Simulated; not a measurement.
# Re2Te: one candidate structure, part 2 of 3

Aim: relax Re2Te from this start, MoSi2 (C11b) type (I4/mmm, No. 139), and see where it ends.

DFT PBE, scalar-relativistic, plane waves, PAW. Earlier steps stand in the parts before.

**3. Coarse relaxation**

Input file input.yaml:

```yaml
crystal:
  lattice:
    - [-1.8227633935, 1.8227633935, 4.4714664496]
    - [1.8227633935, -1.8227633935, 4.4714664496]
    - [1.8227633935, 1.8227633935, -4.4714664496]
  atoms:
    - { symbol: Re, position: [0.665, 0.665, 0.0] }
    - { symbol: Re, position: [0.335, 0.335, 0.0] }
    - { symbol: Te, position: [0.0, 0.0, 0.0] }
basis:
  ecutwfc: 420
kpoints:
  mp_grid: { grid: [6, 6, 6] }
hamiltonian:
  xc: pbe
scf:
  occupations: { method: gaussian, width: 0.1 }
  lower_state_search: "off"
output:
  forces: true
  stress: true
  eigenvalues: true
relax:
  adjacent_minimum: "off"
  f_tol: 0.04
  max_steps: 70
  cell: { stress_tol: 0.4 }
```

Started as:

```sh
$ dft run input.yaml --threads 1 --pin off --max-ram 2560MiB --backend cpu --events-out ev --progress --plain --runs-dir out
```

What it wrote:

```text
Warning: RAYON_NUM_THREADS=1 ignored (pool sized by the plan → 1); use --threads N
basis.fft_grid_basis auto: the FFT boxes are laid along the combinations [[1, 0, 1], [0, 1, 1], [0, 0, 1]] of the cell's own vectors, 3.646, 3.646 and 5.161 Å long. The dense box has 25×25×36 points. Along the cell's own vectors, as sized, it would have 36×36×36, 2.07 times as many. Of the 16 symmetry operations that the crystal satisfies within crystal.symmetry.tolerance (time reversal apart; of a slab, those that keep its plane) the dense box along the cell's own vectors carries 16, and the one as laid loses 12 of those. basis.fft_grid_basis: typed keeps the cell's own vectors: state it where this run's energies or levels are differenced outside the engine with another run's, or held beside a run that keeps those vectors.
Engine: dft, x86_64-unknown-linux-gnu
Pseudopotentials: kind: paw
Pseudopotential: Re, paw, valence charge 15, recommended cutoff 420 eV (normal), Re.paw
Pseudopotential: Te, paw, valence charge 16, recommended cutoff 420 eV (normal), Te.paw
Functional definition: PBE
  parameter kappa = 0.804
  parameter beta = 0.06672455060314922
  exchange = pbe_x(kappa = kappa, mu = beta*pi^2/3)
  correlation = pbe_c(beta = beta)
Crystal: 3 atoms, lattice volume = 59.425 Å³
Basis set: ecut = 420 eV, 1171 PW (Γ), FFT grids on a1+a3, a2+a3, a3, exchange–correlation on 50×50×72 points (8 copies of the dense FFT grid, shifted against one another)
Bands: 28, of which v1, the nominal top of the filled ones, is band 23 counted from 1 (22 counted from 0)
Symmetry: 16 space group operations
Space group: I4/mmm (ITA 139), of the structure as read, at distance tolerance 3.9e-5 Å
k-points: 30 of 216
Non-local potential: Re, projectors of the file, l = 0: 3, l = 1: 2, l = 2: 2, l = 3: 1
Non-local potential: Te, projectors of the file, l = 0: 2, l = 1: 2, l = 2: 2, l = 3: 2
PAW form: soft (Blöchl's): semilocal exchange-correlation on the pseudo side does not see the compensation charge
PAW one-centre angular grid: Re, 590 points (default); XC on 64 Gauss nodes
PAW one-centre angular grid: Te, 590 points (default); XC on 64 Gauss nodes
Initial density: superposition of atomic densities (neutral atoms: chi_scale 0, normalization atom), corrected by the library's trained network
Initial wavefunctions: pseudopotential atomic-orbital guess
Functional: x = pbe(κ = 0.804, μ = 0.2195149727645171), c = pbe(β = 0.06672455060314922)
SCF iter   1: F=—  HF=-28712.155626 eV  |F-HF|=—  |Δ(HF+E_count)|=         —  Δρ=1.19e-2  dr2=6.46e-2  ethr=1.77e-3  ⟨swp⟩=5.6  Hψ=3315  notcnv=0
preconditioner: auto → Kerker (q_TF=auto, 2.614 Å⁻¹)  [metal: Δε(μ)=0.037 eV  Ē_g=5.562 eV  σ=0.100 eV  W_gap=0.20  n_scr=14 (ndim 8)  ℏωp=21.5 eV  f_vac=0.000  D(μ)=4.21/eV (n_scr^D=36)]
SCF iter   2: F=—  HF=-28712.148281 eV  |F-HF|=—  |Δ(HF+E_count)|=   7.35e-3  Δρ=6.67e-3  dr2=2.04e-2  ethr=1.41e-4  ⟨swp⟩=1.0  Hψ=1081  notcnv=0
SCF iter   3: F=—  HF=-28712.145487 eV  |F-HF|=—  |Δ(HF+E_count)|=   2.79e-3  Δρ=7.24e-4  dr2=3.31e-4  ethr=4.44e-5  ⟨swp⟩=2.0  Hψ=1091  notcnv=0
SCF iter   4: F=—  HF=-28712.145462 eV  |F-HF|=—  |Δ(HF+E_count)|=   2.52e-5  Δρ=1.66e-4  dr2=2.34e-5  ethr=7.20e-7  ⟨swp⟩=2.4  Hψ=1235  notcnv=0
SCF iter   5: F=—  HF=-28712.145456 eV  |F-HF|=—  |Δ(HF+E_count)|=   5.72e-6  Δρ=5.57e-5  dr2=2.58e-6  ethr=5.09e-8  ⟨swp⟩=2.5  Hψ=1267  notcnv=0
SCF iter   6: F=—  HF=-28712.145456 eV  |F-HF|=—  |Δ(HF+E_count)|=   2.38e-7  Δρ=1.25e-5  dr2=1.02e-7  ethr=5.61e-9  ⟨swp⟩=2.0  Hψ=1100  notcnv=0
SCF iter   7: F=-28712.145456 eV  HF=-28712.145456 eV  |F-HF|=1.11e-9  |Δ(HF+E_count)|=   4.80e-9  Δρ=2.72e-6  dr2=3.77e-9  ethr=2.17e-10  ⟨swp⟩=4.4  Hψ=2769  notcnv=0
SCF 1 converged in 7 iterations: F = -28712.145456 eV  dr2 = 3.77e-9
relax step   1: F+E_penalty+E_count = -28712.14545626 eV  Δ(F+E_penalty+E_count) = +0.000e0 eV  max|allowed force component| = 1.107e0 eV/Å  Δτ_max = 0.0000 Å  P = -21.090 GPa  Ω = 59.425 Å³  (7 SCF iters, dr2 threshold 1.00e-7 eV, accepted)
Crystal: 3 atoms, lattice volume = 52.033 Å³
Basis set: ecut = 420 eV, 1039 PW (Γ), FFT grids on a1+a3, a2+a3, a3, exchange–correlation on 50×50×72 points (8 copies of the dense FFT grid, shifted against one another)
Initial density: handed on by an earlier stage of this run
Initial wavefunctions: those handed on with the density
iter 1 solved again at ethr=4.55e-4 eV; its pass at ethr=3.10e-3 eV (dr2=2.09e-1 eV) is discarded
SCF iter   1: F=—  HF=-28712.906228 eV  |F-HF|=—  |Δ(HF+E_count)|=         —  Δρ=1.30e-2  dr2=2.11e-1  ethr=4.55e-4  ⟨swp⟩=1.0  Hψ=4148  notcnv=0
preconditioner: auto → Kerker (q_TF=auto, 2.673 Å⁻¹)  [metal: Δε(μ)=0.040 eV  Ē_g=6.389 eV  σ=0.100 eV  W_gap=0.22  n_scr=14 (ndim 8)  ℏωp=23.0 eV  f_vac=0.000  D(μ)=2.83/eV (n_scr^D=32)]
SCF iter   2: F=—  HF=-28712.877059 eV  |F-HF|=—  |Δ(HF+E_count)|=   2.92e-2  Δρ=8.27e-3  dr2=9.40e-2  ethr=4.55e-4  ⟨swp⟩=1.0  Hψ=841  notcnv=0
SCF iter   3: F=—  HF=-28712.852999 eV  |F-HF|=—  |Δ(HF+E_count)|=   2.41e-2  Δρ=1.24e-3  dr2=6.81e-4  ethr=2.04e-4  ⟨swp⟩=2.0  Hψ=1258  notcnv=0
SCF iter   4: F=—  HF=-28712.852875 eV  |F-HF|=—  |Δ(HF+E_count)|=   1.24e-4  Δρ=2.86e-4  dr2=3.26e-5  ethr=1.48e-6  ⟨swp⟩=2.3  Hψ=1299  notcnv=0
SCF iter   5: F=—  HF=-28712.852867 eV  |F-HF|=—  |Δ(HF+E_count)|=   7.67e-6  Δρ=6.90e-5  dr2=2.24e-6  ethr=7.09e-8  ⟨swp⟩=2.6  Hψ=1428  notcnv=0
SCF iter   6: F=-28712.852867 eV  HF=-28712.852867 eV  |F-HF|=1.93e-8  |Δ(HF+E_count)|=   7.69e-8  Δρ=1.42e-5  dr2=8.91e-8  ethr=6.52e-10  ⟨swp⟩=5.9  Hψ=3369  notcnv=0
SCF 2 converged in 6 iterations: F = -28712.852867 eV  dr2 = 8.91e-8
relax step   2: F+E_penalty+E_count = -28712.85286703 eV  Δ(F+E_penalty+E_count) = -7.074e-1 eV  max|allowed force component| = 8.298e-2 eV/Å  Δτ_max = 0.0814 Å  P = -0.186 GPa  Ω = 52.033 Å³  energy of the carried Pulay correction = +3.892e-3 eV  (6 SCF iters, dr2 threshold 3.00e-7 eV, accepted)
Crystal: 3 atoms, lattice volume = 51.294 Å³
Basis set: ecut = 420 eV, 995 PW (Γ), FFT grids on a1+a3, a2+a3, a3, exchange–correlation on 50×50×72 points (8 copies of the dense FFT grid, shifted against one another)
iter 1 solved again at ethr=4.08e-5 eV; its pass at ethr=3.10e-3 eV (dr2=1.88e-2 eV) is discarded
SCF iter   1: F=—  HF=-28713.101087 eV  |F-HF|=—  |Δ(HF+E_count)|=         —  Δρ=7.00e-3  dr2=1.87e-2  ethr=4.08e-5  ⟨swp⟩=1.6  Hψ=4599  notcnv=0
preconditioner: auto → Kerker (q_TF=auto, 2.679 Å⁻¹)  [metal: Δε(μ)=0.052 eV  Ē_g=6.545 eV  σ=0.100 eV  W_gap=0.29  n_scr=14 (ndim 8)  ℏωp=23.2 eV  f_vac=0.000  D(μ)=2.44/eV (n_scr^D=24)]
SCF iter   2: F=—  HF=-28713.098999 eV  |F-HF|=—  |Δ(HF+E_count)|=   2.09e-3  Δρ=4.18e-3  dr2=6.87e-3  ethr=4.06e-5  ⟨swp⟩=1.0  Hψ=841  notcnv=0
SCF iter   3: F=—  HF=-28713.097980 eV  |F-HF|=—  |Δ(HF+E_count)|=   1.02e-3  Δρ=5.86e-4  dr2=2.06e-4  ethr=1.49e-5  ⟨swp⟩=2.0  Hψ=1067  notcnv=0
SCF iter   4: F=—  HF=-28713.097927 eV  |F-HF|=—  |Δ(HF+E_count)|=   5.28e-5  Δρ=1.25e-4  dr2=9.00e-6  ethr=4.47e-7  ⟨swp⟩=2.0  Hψ=1104  notcnv=0
SCF iter   5: F=—  HF=-28713.097925 eV  |F-HF|=—  |Δ(HF+E_count)|=   2.27e-6  Δρ=2.99e-5  dr2=3.84e-7  ethr=1.96e-8  ⟨swp⟩=2.1  Hψ=1225  notcnv=0
SCF iter   6: F=-28713.097925 eV  HF=-28713.097925 eV  |F-HF|=8.21e-9  |Δ(HF+E_count)|=   5.10e-8  Δρ=4.94e-6  dr2=1.55e-8  ethr=6.52e-10  ⟨swp⟩=4.9  Hψ=3108  notcnv=0
the search or the solves at the SCF's close seem to have found levels that the self-consistency loop had missed (the run counts 1). By its estimate they hold under 1e-12 electrons; where the run keeps them, the occupations were computed again with them
SCF 3 converged in 6 iterations: F = -28713.097925 eV  dr2 = 1.55e-8
relax step   3: F+E_penalty+E_count = -28713.09792514 eV  Δ(F+E_penalty+E_count) = -2.451e-1 eV  max|allowed force component| = 9.319e-1 eV/Å  Δτ_max = 0.0210 Å  P = +3.466 GPa  Ω = 51.294 Å³  energy of the carried Pulay correction = +4.310e-3 eV  (6 SCF iters, dr2 threshold 3.00e-7 eV, accepted)
[... from here on, the SCF cycles and remarks between the steps are left out ...]
relax step   4: F+E_penalty+E_count = -28713.57695286 eV  Δ(F+E_penalty+E_count) = -4.790e-1 eV  max|allowed force component| = 7.062e-1 eV/Å  Δτ_max = 0.0274 Å  P = +0.931 GPa  Ω = 51.268 Å³  energy of the carried Pulay correction = +4.324e-3 eV  (6 SCF iters, dr2 threshold 3.00e-7 eV, accepted)
relax step   5: F+E_penalty+E_count = -28713.98610051 eV  Δ(F+E_penalty+E_count) = -4.091e-1 eV  max|allowed force component| = 8.260e-2 eV/Å  Δτ_max = 0.0152 Å  P = +2.390 GPa  Ω = 50.420 Å³  energy of the carried Pulay correction = +4.811e-3 eV  (6 SCF iters, dr2 threshold 3.00e-7 eV, accepted)
relax step   6: F+E_penalty+E_count = -28714.23167125 eV  Δ(F+E_penalty+E_count) = -2.456e-1 eV  max|allowed force component| = 3.884e-1 eV/Å  Δτ_max = 0.0154 Å  P = +5.643 GPa  Ω = 49.758 Å³  energy of the carried Pulay correction = +5.196e-3 eV  (6 SCF iters, dr2 threshold 3.00e-7 eV, accepted)
relax step   7: F+E_penalty+E_count = -28714.33875737 eV  Δ(F+E_penalty+E_count) = -1.071e-1 eV  max|allowed force component| = 5.407e-1 eV/Å  Δτ_max = 0.0244 Å  P = +2.019 GPa  Ω = 50.771 Å³  energy of the carried Pulay correction = +4.608e-3 eV  (6 SCF iters, dr2 threshold 3.00e-7 eV, accepted)
relax step   8: F+E_penalty+E_count = -28714.36859872 eV  Δ(F+E_penalty+E_count) = -2.984e-2 eV  max|allowed force component| = 3.214e-1 eV/Å  Δτ_max = 0.0468 Å  P = +3.345 GPa  Ω = 51.226 Å³  energy of the carried Pulay correction = +4.348e-3 eV  (6 SCF iters, dr2 threshold 3.00e-7 eV, accepted)
relax step   9: F+E_penalty+E_count = -28714.37612082 eV  Δ(F+E_penalty+E_count) = -7.522e-3 eV  max|allowed force component| = 1.585e-1 eV/Å  Δτ_max = 0.0117 Å  P = -1.491 GPa  Ω = 52.023 Å³  energy of the carried Pulay correction = +3.898e-3 eV  (6 SCF iters, dr2 threshold 3.00e-7 eV, accepted)
relax step  10: F+E_penalty+E_count = -28714.37808015 eV  Δ(F+E_penalty+E_count) = -1.959e-3 eV  max|allowed force component| = 1.386e-2 eV/Å  Δτ_max = 0.0035 Å  P = +0.128 GPa  Ω = 51.746 Å³  energy of the carried Pulay correction = +4.053e-3 eV  (6 SCF iters, dr2 threshold 3.00e-7 eV, accepted)
relax step  11: F+E_penalty+E_count = -28714.43052449 eV  Δ(F+E_penalty+E_count) = -5.244e-2 eV  max|allowed force component| = 1.104e-2 eV/Å  Δτ_max = 0.0000 Å  P = +1.642 GPa  Ω = 51.746 Å³  stress off target by 4.67e0 GPa  SCF on the basis re-selected at this cell (its energy is not comparable with the rows above)  (6 SCF iters)
relax step  12: F+E_penalty+E_count = -28714.44823241 eV  Δ(F+E_penalty+E_count) = -1.771e-2 eV  max|allowed force component| = 3.842e-2 eV/Å  Δτ_max = 0.0136 Å  P = +0.508 GPa  Ω = 52.345 Å³  energy of the carried Pulay correction = -3.873e-4 eV  (6 SCF iters, dr2 threshold 3.00e-7 eV, accepted)
relax step  13: F+E_penalty+E_count = -28714.45230683 eV  Δ(F+E_penalty+E_count) = -4.074e-3 eV  max|allowed force component| = 6.976e-2 eV/Å  Δτ_max = 0.0054 Å  P = +0.015 GPa  Ω = 52.623 Å³  energy of the carried Pulay correction = -5.634e-4 eV  (6 SCF iters, dr2 threshold 3.00e-7 eV, accepted)
relax step  14: F+E_penalty+E_count = -28714.45147690 eV  Δ(F+E_penalty+E_count) = +8.299e-4 eV  max|allowed force component| = 3.185e-2 eV/Å  Δτ_max = 0.0092 Å  P = -0.089 GPa  Ω = 52.923 Å³  energy of the carried Pulay correction = -7.531e-4 eV  (6 SCF iters, dr2 threshold 3.00e-7 eV, rejected (line search))
relax step  15: F+E_penalty+E_count = -28714.45296681 eV  Δ(F+E_penalty+E_count) = -6.600e-4 eV  max|allowed force component| = 1.285e-3 eV/Å  Δτ_max = 0.0059 Å  P = -0.158 GPa  Ω = 52.825 Å³  energy of the carried Pulay correction = -6.931e-4 eV  (6 SCF iters, accepted)
Basis set: ecut = 420 eV, 1039 PW (Γ), FFT grids on a1+a3, a2+a3, a3, exchange–correlation on 48×48×90 points (8 copies of the dense FFT grid, shifted against one another)
iter 1 solved again at ethr=2.35e-8 eV; its pass at ethr=3.10e-3 eV (dr2=1.08e-5 eV) is discarded
SCF iter   1: F=—  HF=-28714.453619 eV  |F-HF|=—  |Δ(HF+E_count)|=         —  Δρ=2.31e-4  dr2=1.15e-6  ethr=2.35e-8  ⟨swp⟩=4.1  Hψ=5726  notcnv=0
preconditioner: auto → Kerker (q_TF=auto, 2.666 Å⁻¹)  [metal: Δε(μ)=0.077 eV  Ē_g=6.594 eV  σ=0.100 eV  W_gap=0.41  n_scr=20 (ndim 8)  ℏωp=22.8 eV  f_vac=0.000  D(μ)=1.83/eV (n_scr^D=12)]
SCF iter   2: F=—  HF=-28714.453663 eV  |F-HF|=—  |Δ(HF+E_count)|=   4.38e-5  Δρ=1.18e-4  dr2=2.96e-7  ethr=2.50e-9  ⟨swp⟩=1.0  Hψ=864  notcnv=0
iter 3 did not close the SCF: its close was put off for the readings that it lacked (scf_convergence_deferred on its scf_iter line)
SCF iter   3: F=-28714.453677 eV  HF=-28714.453677 eV  |F-HF|=9.85e-9  |Δ(HF+E_count)|=   1.45e-5  Δρ=4.22e-6  dr2=1.56e-9  ethr=6.43e-10  ⟨swp⟩=2.2  Hψ=1472  notcnv=0
iter 4 did not close the SCF: its close was put off for the readings that it lacked (scf_convergence_deferred on its scf_iter line)
SCF iter   4: F=-28714.453677 eV  HF=-28714.453677 eV  |F-HF|=4.00e-11  |Δ(HF+E_count)|=   1.01e-8  Δρ=5.76e-7  dr2=7.84e-11  ethr=3.40e-12  ⟨swp⟩=2.5  Hψ=1239  notcnv=0
iter 5 did not close the SCF: its close was put off for the readings that it lacked (scf_convergence_deferred on its scf_iter line)
SCF iter   5: F=-28714.453677 eV  HF=-28714.453677 eV  |F-HF|=7.28e-12  |Δ(HF+E_count)|=  4.73e-11  Δρ=9.01e-8  dr2=3.91e-12  ethr=1.00e-12  ⟨swp⟩=1.0  Hψ=840  notcnv=0
SCF iter   6: F=-28714.453677 eV  HF=-28714.453677 eV  |F-HF|=1.09e-11  |Δ(HF+E_count)|=  7.28e-12  Δρ=1.78e-8  dr2=2.17e-13  ethr=1.00e-12  ⟨swp⟩=1.9  Hψ=1834  notcnv=0
SCF 16 converged in 6 iterations: F = -28714.453677 eV  dr2 = 2.17e-13
relax step  16: F+E_penalty+E_count = -28714.45367727 eV  Δ(F+E_penalty+E_count) = -7.105e-4 eV  max|allowed force component| = 1.171e-3 eV/Å  Δτ_max = 0.0000 Å  P = -0.160 GPa  Ω = 52.825 Å³  stress off target by 2.44e-1 GPa  SCF on the basis re-selected at this cell (its energy is not comparable with the rows above)  (6 SCF iters)
basis re-selected at this cell: Δ(F+E_penalty+E_count) = -7.105e-4 eV, ΔP = -0.002 GPa vs the last step (what re-selecting the basis moved, of the pressure what is left beyond the Pulay correction that the steps carried, after the strain that the cell walked since its last selection, with what the two solves' SCF thresholds leave and, on support functions, any second-order correction that the steps lacked; it is no measure of the basis error at this ecutwfc). The dense FFT grid was sized anew with the basis: this SCF ran on 24×24×45 points, the steps before it on 24×24×40, so part of this shift can come from that change (see relax.cell in the input reference). This SCF's stress stands 2.44e-1 GPa from its target on what of the cell is left free (relax.cell.stress_tol is 4.00e-1 GPa) and its largest allowed force component is 1.17e-3 eV/Å (relax.f_tol is 4.00e-2 eV/Å): within both
SCF converged after 6 iterations
Free energy (F): -28714.453677 eV
Harris-Foulkes:  -28714.453677 eV  (|F-HF|=1.09e-11)
Internal energy: -28714.444513 eV  (E = F + TS)
E sigma→0 (E₀):  -28714.449095 eV
Entropy (-TS):   -0.009164 eV (-3.055 meV/atom)
Fermi energy:    20.665191 eV
--- Per-component energies (eV) ---
  E_band       = -352.497036
  E_kinetic    = 1261.191258
  E_local      = -2479.796398  (includes V_loc(G=0)·N_el)
  E_nonlocal   = -209.518300
  E_hartree    = 1227.021624
  E_xc         = -931.630750
  E_vxc        = -711.823309  (∫ρ·V_xc dr)
  E_paw        = -21980.795051  (= ΣΔE_a)
  E_vpaw       = -666.593205  (= ΣTr[D̂ρ^β])
  E_aug_tail   = -0.000331  (compensation charges beyond the density's cutoff)
  E_ewald      = -5600.916563
  E_smearing   = -0.009164  (= −TS)
  E_closure    = 0.000000  (closes the sum)
  Σ components = -28714.453677   (vs F -28714.453677, Δ=0.00e0)
--- Forces (eV/Å), atoms counted from 1 ---
  atom   1  Re     0.00000000    -0.00000000    -0.00117137
  atom   2  Re    -0.00000000    -0.00000000     0.00117137
  atom   3  Te     0.00000000     0.00000000     0.00000000
  max |Σ_I F_I| component: 6.94e-18 eV/Å
--- Stress (GPa, compression-positive) ---
       -0.244432       0.000000       0.000000
        0.000000      -0.244432      -0.000000
        0.000000      -0.000000       0.009937
  P = ⅓ Tr σ = -0.1596 GPa (-1.596 kbar)
--- Band table (eV; the first three rows and the last of 30) ---
  k-point 0: bands = ["-59.6550", "-59.5238", "-21.7669", "-21.6198", "-21.6198", "-21.2790", "-21.1339", "-21.1339", "-17.7434", "-17.6299", "-17.6214", "-17.5946", "-17.5946", "5.2500", "13.0571", "13.7686", "15.2291", "17.0158", "18.8783", "18.9027", "18.9027", "19.4833", "19.4833", "19.8135", "21.5913", "23.0576", "24.6357", "24.6357"]
  k-point 1: bands = ["-59.6338", "-59.5353", "-21.7925", "-21.6994", "-21.6618", "-21.2407", "-21.1919", "-21.1616", "-17.7045", "-17.6353", "-17.6150", "-17.6014", "-17.6014", "6.0942", "13.6598", "14.6265", "15.9564", "16.8464", "17.4183", "17.5385", "18.4926", "19.0753", "19.2347", "20.6216", "22.1654", "22.4802", "22.7393", "23.6041"]
  k-point 2: bands = ["-59.5912", "-59.5583", "-21.8744", "-21.8559", "-21.6013", "-21.4149", "-21.2171", "-21.1646", "-17.6644", "-17.6255", "-17.6152", "-17.6150", "-17.5868", "8.2817", "14.7535", "15.0656", "15.5364", "16.2720", "16.7228", "16.8407", "17.2067", "19.1729", "19.9557", "20.2840", "21.4434", "23.5607", "24.1410", "24.6652"]
  k-point 29: bands = ["-59.6550", "-59.5238", "-21.7628", "-21.6192", "-21.6192", "-21.2836", "-21.1345", "-21.1345", "-17.7434", "-17.6298", "-17.6214", "-17.5944", "-17.5944", "5.4856", "11.0193", "15.1956", "15.3136", "18.2019", "18.2778", "18.2778", "19.0270", "19.8113", "21.4422", "21.4422", "22.2448", "22.2448", "22.6575", "23.0606"]
--- Relaxed structure (14 steps of the walk, 13 accepted, 2 SCFs on fresh bases) ---
  F+E_penalty+E_count = -28714.45367727 eV   max|allowed force component| = 1.171e-3 eV/Å   (the final SCF, on the basis selected at the relaxed cell)
  cell:  # Å, volume = 52.8249 Å³
    - [-1.5229653299074184, 1.5229653299074184, 5.693758035308535]
    - [1.5229653299074184, -1.5229653299074184, 5.693758035308535]
    - [1.5229653299074184, 1.5229653299074184, -5.693758035308535]
  atoms:
    - { symbol: Re, position: [0.6832447440902404, 0.6832447440902404, 4.2308965901907545e-35] }
    - { symbol: Re, position: [0.3167552559097599, 0.3167552559097599, 2.730957156954413e-34] }
    - { symbol: Te, position: [-3.2329503373030037e-19, -3.232950337303007e-19, -1.3427612051679664e-34] }
```

Run time: 39 s. Hardware: 1 thread of Intel Xeon Platinum 8488C (Sapphire Rapids), shared host; peak memory 0.41 GiB.

The steps of the relaxation:

| step | energy from step 1 (eV/cell) | largest force component (eV/Å) | pressure (GPa) | volume (Å³) |
| --- | --- | --- | --- | --- |
| 1 | 0.0000 | 1.1065 | -21.09 | 59.43 |
| 2 | -0.7074 | 0.0830 | -0.19 | 52.03 |
| 3 | -0.9525 | 0.9319 | 3.47 | 51.29 |
| 4 | -1.4315 | 0.7063 | 0.93 | 51.27 |
| 5 | -1.8406 | 0.0826 | 2.39 | 50.42 |
| 6 | -2.0862 | 0.3884 | 5.64 | 49.76 |
| 7 | -2.1933 | 0.5407 | 2.02 | 50.77 |
| 8 | -2.2231 | 0.3214 | 3.35 | 51.23 |
| 9 | -2.2307 | 0.1585 | -1.49 | 52.02 |
| 10 | -2.2326 | 0.0139 | 0.13 | 51.75 |
| 11 | -2.2851 | 0.0110 | 1.64 | 51.75 |
| 12 | -2.3028 | 0.0384 | 0.51 | 52.35 |
| 13 | -2.3069 | 0.0698 | 0.02 | 52.62 |
| 14 | -2.3060 | 0.0319 | -0.09 | 52.92 |
| 15 | -2.3075 | 0.0013 | -0.16 | 52.82 |
| 16 | -2.3082 | 0.0012 | -0.16 | 52.82 |

Step 1 is the start. Steps 11, 16 each repeat the geometry before them on a plane-wave basis chosen anew, so the energy can jump there without any move. Step 14 was tried and not accepted.

Lengths and angles in the start's conventional setting:

|  | before | after | change |
| --- | --- | --- | --- |
| a (Å) | 3.646 | 3.046 | -16.4 % |
| b (Å) | 3.646 | 3.046 | -16.4 % |
| c (Å) | 8.943 | 11.388 | +27.3 % |
| volume (Å³/atom) | 19.81 | 17.61 | -11.1 % |
| shortest distance (Å) | 2.951 | 2.636 | -10.7 % |
| space group (0.01 Å) | I4/mmm | I4/mmm | same |

The run keeps the 16 symmetry operations of the start, so it could not have lowered the symmetry.

(Part 2 of 3 ends here.)
